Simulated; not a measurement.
**C2H5GeN: energies of removing a hydrogen in Python**

Aim: energies of removing a hydrogen, for C2H5GeN, run from a script.

Computed with an electronic-structure code, driven from Python. Level of theory: CAM-B3LYP/6-31G*.

## Step 1: The system

Bond lengths: N1–Ge2 1.796 Å, Ge2–C3 1.813 Å, Ge2–C4 1.805 Å, C3–C4 1.493 Å, N1–H5 1.080 Å, N1–H6 1.083 Å, Ge2–H7 1.579 Å, C3–H8 1.051 Å, C4–H9 1.127 Å. Angles (14 of 15 angles, heavy atoms first): N1–Ge2–C3 113.2°, N1–Ge2–C4 110.2°, C3–Ge2–C4 48.7°, Ge2–C3–C4 65.4°, Ge2–C4–C3 65.9°, N1–Ge2–H7 118.2°, C3–Ge2–H7 127.5°, C4–Ge2–H7 101.8°, Ge2–N1–H5 109.7°, Ge2–N1–H6 110.3°, Ge2–C3–H8 146.8°, C4–C3–H8 147.0°, Ge2–C4–H9 147.9°, C3–C4–H9 144.5°.

The script holds or builds the structure itself.

## Step 2: Script

File bde_c2h5gen.py:

```python
"""Cost of removing each kind of hydrogen from C2H5GeN, fragments frozen."""

import logging
import sys

import dft

logging.basicConfig(stream=sys.stdout, format="%(name)s: %(message)s")
log = logging.getLogger("c2h5gen")
log.setLevel(logging.INFO)


def total_energy(molecule, charge=0, unpaired=0):
    calc = (
        molecule.calculation()
        .basis(gaussian="6-31G*")
        .functional("CAM-B3LYP")
    )
    if charge:
        calc = calc.charge(charge)
    if unpaired:
        calc = calc.spin("collinear", total=unpaired)
    report = calc.run().report
    if report["published_state_doubts"]:
        print("  doubts:", report["published_state_doubts"])
    return report["free_energy_ev"]

def without(molecule, index):
    rest = dft.Crystal.molecule()
    for i, site in enumerate(molecule.cartesian_sites):
        if i != index:
            rest = rest.atom(site.symbol, site.position_ang)
    return rest


def main() -> None:
    geometry_ang = [
        ("N", (-0.9788, 1.0193, -0.8499)),
        ("Ge", (0.4469, -0.0114, -0.4878)),
        ("C", (0.0051, -1.6041, 0.2574)),
        ("C", (0.4054, -0.549, 1.2352)),
        ("H", (-0.8629, 1.4706, -1.8245)),
        ("H", (-1.0054, 1.8712, -0.1815)),
        ("H", (1.8826, 0.6389, -0.5885)),
        ("H", (-0.2152, -2.6194, 0.0969)),
        ("H", (0.4109, -0.2624, 2.3256)),
    ]
    system = dft.Crystal.molecule()
    for symbol, xyz in geometry_ang:
        system = system.atom(symbol, xyz)

    whole = total_energy(system, 0)
    hydrogen = total_energy(dft.Crystal.molecule().atom("H", (0, 0, 0)), 0, 1)
    log.info(f"E(molecule) = {whole:.5f} eV, E(H) = {hydrogen:.5f} eV")
    for index in [5, 6, 8]:
        radical = total_energy(without(system, index), 0, 1)
        log.info(f"H{index}: homolysis {23.060548 * (radical + hydrogen - whole):.1f} kcal/mol")
        anion = total_energy(without(system, index), -1)
        log.info(f"H{index}: loss of a proton {23.060548 * (anion - whole):.1f} kcal/mol")


if __name__ == "__main__":
    main()
```

## Step 3: The calls as engine input

The package turns the script's settings into the engine's input (first run):

```yaml
crystal:
  periodic: [false, false, false]
  atoms:
    - { symbol: "N", position_ang: [-0.9788, 1.0193, -0.8499] }
    - { symbol: Ge, position_ang: [0.4469, -0.0114, -0.4878] }
    - { symbol: C, position_ang: [0.0051, -1.6041, 0.2574] }
    - { symbol: C, position_ang: [0.4054, -0.549, 1.2352] }
    - { symbol: H, position_ang: [-0.8629, 1.4706, -1.8245] }
    - { symbol: H, position_ang: [-1.0054, 1.8712, -0.1815] }
    - { symbol: H, position_ang: [1.8826, 0.6389, -0.5885] }
    - { symbol: H, position_ang: [-0.2152, -2.6194, 0.0969] }
    - { symbol: H, position_ang: [0.4109, -0.2624, 2.3256] }
basis:
  gaussian:
    orbitals: "6-31G*"
hamiltonian:
  xc: cam_b3lyp
```

## Step 4: Launch

On the command line:

```
$ python bde_c2h5gen.py
```

Output:

```text
c2h5gen: E(molecule) = -60152.90808 eV, E(H) = -13.51936 eV
c2h5gen: H5: homolysis 105.3 kcal/mol
c2h5gen: H5: loss of a proton 398.0 kcal/mol
c2h5gen: H6: homolysis 71.3 kcal/mol
c2h5gen: H6: loss of a proton 373.3 kcal/mol
c2h5gen: H8: homolysis 106.1 kcal/mol
c2h5gen: H8: loss of a proton 396.0 kcal/mol
```

Wall time 25 s (1 thread of Intel Xeon 6975P-C (Granite Rapids), shared host); peak memory 0.34 GiB.

## Step 5: What changed from run to run

The engine's inputs for some of the other runs:

Run 2, against run 1:

```diff
@@ -4,9 +4 @@
-    - { symbol: "N", position_ang: [-0.9788, 1.0193, -0.8499] }
-    - { symbol: Ge, position_ang: [0.4469, -0.0114, -0.4878] }
-    - { symbol: C, position_ang: [0.0051, -1.6041, 0.2574] }
-    - { symbol: C, position_ang: [0.4054, -0.549, 1.2352] }
-    - { symbol: H, position_ang: [-0.8629, 1.4706, -1.8245] }
-    - { symbol: H, position_ang: [-1.0054, 1.8712, -0.1815] }
-    - { symbol: H, position_ang: [1.8826, 0.6389, -0.5885] }
-    - { symbol: H, position_ang: [-0.2152, -2.6194, 0.0969] }
-    - { symbol: H, position_ang: [0.4109, -0.2624, 2.3256] }
+    - { symbol: H, position_ang: [0.0, 0.0, 0.0] }
@@ -17,0 +10,3 @@
+magnetization:
+  spin_polarized: true
+  initial_magnetization: 1.0
```

Run 3, against run 1:

```diff
@@ -9 +8,0 @@
-    - { symbol: H, position_ang: [-1.0054, 1.8712, -0.1815] }
@@ -17,0 +17,3 @@
+magnetization:
+  spin_polarized: true
+  initial_magnetization: 1.0
```

Run 7, against run 1:

```diff
@@ -12 +11,0 @@
-    - { symbol: H, position_ang: [0.4109, -0.2624, 2.3256] }
@@ -17,0 +17,3 @@
+magnetization:
+  spin_polarized: true
+  initial_magnetization: 1.0
```

## Step 6: What the script built

Run 8 starts from these 8 atoms:

```xyz
8

N    -0.979    1.019   -0.850
Ge    0.447   -0.011   -0.488
C     0.005   -1.604    0.257
C     0.405   -0.549    1.235
H    -0.863    1.471   -1.825
H    -1.005    1.871   -0.181
H     1.883    0.639   -0.589
H    -0.215   -2.619    0.097
```

Lines on the test bed's own set-up are left out of the output.

## Step 7: The runs side by side

One row for each of the 8 runs:

```csv
run,system,unpaired or total moment,energy (eV),<S²>,SCF cycles,CPU time (s)
1,C2H5GeN,not set,-60152.9081,0.00,18,2.5
2,H,1,-13.5194,0.75,8,0.06
3,C2H4GeN,1,-60134.8222,0.76,44,6
4,"C2H4GeN, charge -1",not set,-60135.6489,0.00,20,2.3
5,C2H4GeN,1,-60136.2973,0.76,34,4.8
6,"C2H4GeN, charge -1",not set,-60136.7186,0.00,20,2.1
7,C2H4GeN,1,-60134.7892,0.77,37,4.9
8,"C2H4GeN, charge -1",not set,-60135.7346,0.00,20,2.1
```

Totals carry meaning only in balanced differences at one level of theory.

## Step 8: Results

```
                                              quantity                               value
weakest bond to hydrogen among those tried (homolysis)  H6 (counted from 0), 71.3 kcal/mol
            easiest loss of a proton among those tried                  H6, 373.3 kcal/mol
                                         runs compared                                   8
```

The fragments aren't relaxed and zero-point energy is left out, so these aren't bond dissociation enthalpies. Losing a bare proton in the gas phase costs far more than homolysis, as charges must be parted. All 8 runs converged (8 to 44 cycles). Reading the output:
- The geometry is a force-field or estimated start, not a minimum of this method, and the basis set is short of its limit. All parts are taken at fixed geometry, without zero-point energy.
- Anions want diffuse functions, which this basis lacks.
